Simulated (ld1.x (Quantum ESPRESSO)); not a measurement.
**Hg: generating and testing a TM potential**

Do these settings give a usable potential? It is generated, then checked for transferability, scattering, ghosts and hardness.

Program: ld1.x (Quantum ESPRESSO) 7.5. Reference atom: PBE, scalar-relativistic, spherical and spin-unpolarised. All values are calculated.

## 1. The atom and the settings

Typed settings, in words:

```
element                 : mercury (Hg, Z = 80)
type                    : norm-conserving Troullier–Martins (Kleinman–Bylander form)
frozen core             : [Xe] 4f14
valence charge          : 12
reference configuration : 5d10 6s2 6p0
partial waves           : 6s (bound): rc 2.00 bohr; 6p (bound, empty): rc 2.35 bohr; 5d (bound): rc 1.75 bohr
local potential         : all-electron potential smoothed inside 1.50 bohr (lloc = -2)
core correction         : not asked for
```

The outer shells as boxes (Hund's rule for the drawing; the calculation is spin-unpolarised):

```
[Xe] core
4f [↑↓][↑↓][↑↓][↑↓][↑↓][↑↓][↑↓]
5d [↑↓][↑↓][↑↓][↑↓][↑↓]
6s [↑↓]
6p [  ][  ][  ]
```

## 2. The generation run

Input file Hg.in:

```
 &input
   title='Hg', zed=80., rel=1, dft='PBE', iswitch=3,
   config='[Xe] 4f14 5d10 6s2 6p0',
   nld=3, rlderiv=2.55, eminld=-3.0, emaxld=5.0, deld=0.02
 /
 &inputp
   pseudotype=2, tm=.true., lloc=-2, rcloc=1.50,
   nlcc=.false.,
   file_pseudopw='Hg.UPF', file_wfcaegen='ae.wfc', file_wfcncgen='nc.wfc', file_beta='beta', file_chi='chi'
 /
3
6S  1  0   2.00   0.00  2.00  2.00  0.0
6P  2  1   0.00   0.00  2.35  2.35  0.0
5D  3  2  10.00   0.00  1.75  1.75  0.0
 &test
   configts(1)='5d10 6s2 6p0'
 /
```

On the command line:

```console
$ ld1.x < Hg.in > Hg.out
```

The output, Hg.out (without the banner and most projector matrices):

```text
     Program LD1 v.7.5
     --------------------------- All-electron run ----------------------------

     Hg
     scalar relativistic calculation

     atomic number is 80.00
     dft =PBE   lsd =0 sic =0 latt =0  beta=0.20 tr2=1.0E-14
     Exchange-correlation= PBE
                           (   1   4   3   4   0   0   0)
     mesh =1279 r(mesh) =  98.78773 a.u. xmin = -7.00 dx = 0.01250
     1 Ry =  13.60569312 eV, c = 137.03599908

     n l     nl                  e(Ry)          e(Ha)          e(eV)
     1 0     1S 1( 2.00)     -6114.2189     -3057.1094    -83188.1858
     2 0     2S 1( 2.00)     -1083.6157      -541.8078    -14743.3425
     2 1     2P 1( 6.00)      -934.2430      -467.1215    -12711.0234
     3 0     3S 1( 2.00)      -257.1447      -128.5723     -3498.6314
     3 1     3P 1( 6.00)      -213.9981      -106.9990     -2911.5919
     4 0     4S 1( 2.00)       -56.5392       -28.2696      -769.2548
     4 1     4P 1( 6.00)       -42.3970       -21.1985      -576.8407
     3 2     3D 1(10.00)      -168.6586       -84.3293     -2294.7168
     5 0     5S 1( 2.00)        -8.6862        -4.3431      -118.1816
     5 1     5P 1( 6.00)        -4.8888        -2.4444       -66.5152
     4 2     4D 1(10.00)       -25.6322       -12.8161      -348.7442
     4 3     4F 1(14.00)        -7.0476        -3.5238       -95.8877
     5 2     5D 1(10.00)        -0.7247        -0.3624        -9.8601
     6 0     6S 1( 2.00)        -0.5010        -0.2505        -6.8165
     6 1     6P 1( 0.00)        -0.0769        -0.0384        -1.0459

     final scf error:  8.0E-15 reached in  36 iterations

     Etot =  -39245.432733 Ry,  -19622.716367 Ha, -533961.314250 eV

     Ekin =   44069.436886 Ry,   22034.718443 Ha,  599595.234369 eV
     Encl =  -97785.010459 Ry,  -48892.505229 Ha,-1330432.844334 eV
     Eh   =   15210.777881 Ry,    7605.388940 Ha,  206953.176010 eV
     Exc  =    -740.637041 Ry,    -370.318520 Ha,  -10076.880295 eV

     normalization and overlap integrals

     s(1S/1S) =  1.000000  <r> =   0.0166  <r2> =    0.0004  r(max) =   0.0102
     s(2S/2S) =  1.000000  <r> =   0.0699  <r2> =    0.0058  r(max) =   0.0589
     s(2P/2P) =  1.000000  <r> =   0.0633  <r2> =    0.0049  r(max) =   0.0488
     s(3S/3S) =  1.000000  <r> =   0.1806  <r2> =    0.0373  r(max) =   0.1662
     s(3P/3P) =  1.000000  <r> =   0.1821  <r2> =    0.0385  r(max) =   0.1662
     s(4S/4S) =  1.000000  <r> =   0.3992  <r2> =    0.1798  r(max) =   0.3746
     s(4P/4P) =  1.000000  <r> =   0.4254  <r2> =    0.2057  r(max) =   0.3938
     s(3D/3D) =  1.000000  <r> =   0.1650  <r2> =    0.0319  r(max) =   0.1361
     s(5S/5S) =  1.000000  <r> =   0.9014  <r2> =    0.9114  r(max) =   0.8232
     s(5P/5P) =  1.000000  <r> =   1.0396  <r2> =    1.2223  r(max) =   0.9328
     s(4D/4D) =  1.000000  <r> =   0.4489  <r2> =    0.2327  r(max) =   0.4037
     s(4F/4F) =  1.000000  <r> =   0.4825  <r2> =    0.2810  r(max) =   0.3653
     s(5D/5D) =  1.000000  <r> =   1.4992  <r2> =    2.6878  r(max) =   1.1682
     s(6S/6S) =  1.000000  <r> =   2.6974  <r2> =    8.3850  r(max) =   2.2100
     s(6P/6P) =  1.000000  <r> =   4.5917  <r2> =   25.5296  r(max) =   3.3383

     ------------------------ End of All-electron run ------------------------

     --------------------- Generating NC pseudopotential ---------------------

      Generating local potential from pseudized AE potential:
      Matching radius rcloc =   1.5000
      Enforcing V''(0)=0 (lloc=-2)

      Local pseudo, rcloc= 1.481 Estimated cut-off energy=    14.83 Ry

      Wfc   6S  rcut= 2.000  Using Troullier-Martins method

      Wfc   6P  rcut= 2.323  Using Troullier-Martins method

      Wfc   5D  rcut= 1.765  Using Troullier-Martins method

     ------------------- End of pseudopotential generation -------------------

     [... the all-electron block is printed once more ...]


     Computing logarithmic derivative in   2.55166
     Computing logarithmic derivative in   2.55166
     Computing the partial wave expansion
     R is outside the sphere for l=    0 j= 0.00
     R is outside the sphere for l=    1 j= 0.00
     R is outside the sphere for l=    2 j= 0.00

     ---------------------- Testing the pseudopotential ----------------------

     Hg
     scalar relativistic calculation

     atomic number is 80.00   valence charge is 12.00
     dft =PBE   lsd =0 sic =0 latt =0  beta=0.20 tr2=1.0E-14
     mesh =1279 r(mesh) =  98.78773 xmin = -7.00 dx = 0.01250

     n l     nl             e AE (Ry)        e PS (Ry)    De AE-PS (Ry)
     3 2     5D   1(10.00)       -0.72470       -0.72471        0.00001
     1 0     6S   1( 2.00)       -0.50100       -0.50100        0.00000
     2 1     6P   1( 0.00)       -0.07687       -0.07687       -0.00000

     eps = 9.6E-15  iter = 13

     Etot =  -39245.432733 Ry,  -19622.716367 Ha, -533961.314250 eV
     Etotps =   -82.596065 Ry,     -41.298033 Ha,   -1123.776720 eV

     Ekin =      56.223865 Ry,      28.111933 Ha,     764.964656 eV
     Encl =    -197.676008 Ry,     -98.838004 Ha,   -2689.519105 eV
     Ehrt =      77.875816 Ry,      38.937908 Ha,    1059.554450 eV
     Ecxc =     -11.828601 Ry,      -5.914300 Ha,    -160.936309 eV
     Epseu=      -7.191138 Ry,      -3.595569 Ha,     -97.840412 eV

     ---------------------- End of pseudopotential test ----------------------
```

It took 2 s on 1 thread of Neoverse-V1, shared host. This counts the later configuration tests of the new file too.

All-electron and pseudo partial waves u(r) = r·R(r), from the program's wave files:

```
r (bohr)    6p AE   6p PS
   0.118  -0.0736  0.0015
   0.235   0.0436  0.0058
   0.353   0.1097  0.0129
   0.470   0.0235  0.0225
   0.588  -0.0898  0.0344
   0.705  -0.1622  0.0483
   0.822  -0.1836  0.0640
   0.940  -0.1637  0.0814
   1.058  -0.1170  0.1005
   1.175  -0.0566  0.1211
   1.292   0.0089  0.1437
   1.410   0.0746  0.1689
   1.528   0.1366  0.1969
   1.645   0.1928  0.2273
   1.763   0.2436  0.2603
   1.880   0.2878  0.2943
   1.998   0.3265  0.3283
   2.115   0.3595  0.3597
   2.232   0.3875  0.3875
   2.350   0.4112  0.4112
   2.468   0.4308  0.4308
   2.585   0.4466  0.4466
   2.702   0.4592  0.4592
   2.820   0.4691  0.4691
   2.938   0.4763  0.4763
   3.055   0.4813  0.4813
```

(Continued in part 2 of 2.)
